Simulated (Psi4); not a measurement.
# CH2I2 (diiodomethane): CAM-B3LYP/def2-SVP (core potential)

Aim: the vertical ionisation energy of CH2I2 (diiodomethane) at CAM-B3LYP/def2-SVP (core potential), from 2 runs. 

The calculation is run with Psi4 1.11.

## Step 1: The system as given

CH2I2 has 5 atoms, charge 0, and is taken as a singlet. As SMILES, `ICI`. The coordinates come from a PBE0-D4/def2-TZVP relaxation.

Bond lengths: I1–C2 2.122 Å, C2–I3 2.122 Å, C2–H4 1.084 Å, C2–H5 1.084 Å. Angles: I1–C2–I3 115.2°, I1–C2–H4 107.5°, I1–C2–H5 107.5°, I3–C2–H4 107.5°, I3–C2–H5 107.5°, H4–C2–H5 111.7°.

## Step 2: Energy and forces at CAM-B3LYP/def2-SVP (core potential)

Input file run.py:

```python
import numpy as np
from ase.calculators.psi4 import Psi4
from ase import Atoms

atoms = Atoms(['I', 'C', 'I', 'H', 'H'], positions=[
    [-0.649400, -0.998600, 1.624400],
    [-0.133200, 0.090700, -0.122200],
    [1.923900, 0.045000, -0.642100],
    [-0.403500, 1.126400, 0.047700],
    [-0.688000, -0.337100, -0.949100],
])
calc = Psi4(atoms=atoms, method='cam-b3lyp', basis='def2-SVP', memory='1600MB', num_threads=1, charge=0, multiplicity=1, label='calc')
calc.psi4.set_options({'puream': True, 'e_convergence': 1e-09, 'd_convergence': 1e-08, 'scf_type': 'pk', 'dft_radial_points': 99, 'dft_spherical_points': 590})
atoms.calc = calc

forces = atoms.get_forces()
print(f'energy: {atoms.get_potential_energy():.6f} eV')
print('forces / eV A^-1')
print(np.round(forces, 5))
```

Launch:

```console
$ python run.py
```

calc.dat, shortened:

```text
[...]
    !!!  WARNING: ECP capability is in beta. Please check occupations closely.  !!!
[...]
  Running in c1 symmetry.
[...]
  Nuclear repulsion =  193.142789874403377
[...]
  Multiplicity = 1
[...]
  Nalpha       = 29
  Nbeta        = 29
[...]
   @RKS iter   2:  -634.53123544889650   -1.21945e-01   6.31906e-03 ADIIS/DIIS
[...]
   @RKS iter  10:  -634.64341926049417   -6.57792e-10   3.24282e-08 DIIS
[...]
  @RKS Final Energy:  -634.64341926050929
[...]
    Number of basis functions: 76
[...]
  -Total Gradient:
     Atom            X                  Y                   Z
    ------   -----------------  -----------------  -----------------
       1        0.002579739957     0.003102862448    -0.005292081870
       2       -0.002547780458     0.001851957619    -0.002007510544
       3       -0.006160785058    -0.000448640678     0.002419787566
       4        0.002391264022    -0.005718744421     0.000077024329
       5        0.003738399945     0.001211944974     0.004803451681
[...]
```

On the terminal:

```text
energy: -17269.527069 eV
forces / eV A^-1
[[-0.13266 -0.15956  0.27213]
 [ 0.13101 -0.09523  0.10323]
 [ 0.3168   0.02307 -0.12443]
 [-0.12296  0.29407 -0.00396]
 [-0.19224 -0.06232 -0.247  ]]
```

Run time: 20 s. Hardware: 1 thread of Intel Xeon Platinum 8488C (Sapphire Rapids), shared host; peak memory 0.83 GiB.

## Step 3: The doublet cation: a single-point energy at UCAM-B3LYP/def2-SVP (core potential)

Input file run.py:

```python
import psi4

psi4.set_memory('1600 MB')
psi4.set_num_threads(1)
psi4.set_output_file('run.log', False)

mol = psi4.geometry("""
1 2
I     -0.649400    -0.998600     1.624400
C     -0.133200     0.090700    -0.122200
I      1.923900     0.045000    -0.642100
H     -0.403500     1.126400     0.047700
H     -0.688000    -0.337100    -0.949100
units angstrom
symmetry c1
no_reorient
no_com
""")

psi4.set_options({
    'basis': 'def2-SVP',
    'reference': 'uks',
    'puream': True,
    'e_convergence': 1e-09,
    'd_convergence': 1e-08,
    'scf_type': 'pk',
    'dft_radial_points': 99,
    'dft_spherical_points': 590,
    'maxiter': 200,
})

e_tot, wfn = psi4.energy('CAM-B3LYP', return_wfn=True)
psi4.oeprop(wfn, 'WIBERG_LOWDIN_INDICES', 'LOWDIN_CHARGES', 'MULLIKEN_CHARGES', title='CAM-B3LYP')
print(f'total energy {e_tot:.8f} hartree = {e_tot * 27.211386:.5f} eV')
```

Launch:

```console
$ python run.py
```

run.log, shortened:

```text
[...]
    !!!  WARNING: ECP capability is in beta. Please check occupations closely.  !!!
[...]
  Running in c1 symmetry.
[...]
   @UKS iter   1:  -634.16433692278588   -5.65296e+00   6.13867e-03 DIIS/ADIIS
[...]
   @UKS iter  25:  -634.29395470024235   -2.05773e-11   9.88047e-09 DIIS
[...]
   @S^2 Expected:                7.500000000E-01
[...]
```

Standard output:

```text
total energy -634.29395470 hartree = -17260.01764 eV
```

Run time: 27 s. Hardware: 1 thread of Intel Xeon Platinum 8488C (Sapphire Rapids), shared host; peak memory 0.81 GiB.

## Step 4: Outcome

Level: CAM-B3LYP/def2-SVP (core potential).

| quantity | value |
| --- | --- |
| singlet CH2I2: total energy | -634.64342 Eh |
| singlet CH2I2: dipole moment | 1.11 D |
| singlet CH2I2: HOMO energy | -8.46 eV |
| singlet CH2I2: LUMO energy | -0.55 eV |
| singlet CH2I2: HOMO–LUMO gap | 7.91 eV |
| singlet CH2I2: largest force on an atom | 0.342 eV/Å |
| doublet cation: total energy | -634.29395 Eh |
| doublet cation: HOMO energy (highest over α and β) | -14.06 eV |
| doublet cation: LUMO energy (lowest over α and β) | -10.56 eV |
| doublet cation: ⟨S²⟩ | 0.760 |
| vertical ionisation energy (to the doublet cation) | 9.509 eV |

**Reading.** The vertical ionisation energy comes to 9.51 eV (219 kcal/mol). The largest force (singlet CH2I2) is 0.34 eV/Å: the shape isn't a stationary point for this species at this level. The negative HOMO energy of the first species, 8.46 eV, lies 1.05 eV below that difference.
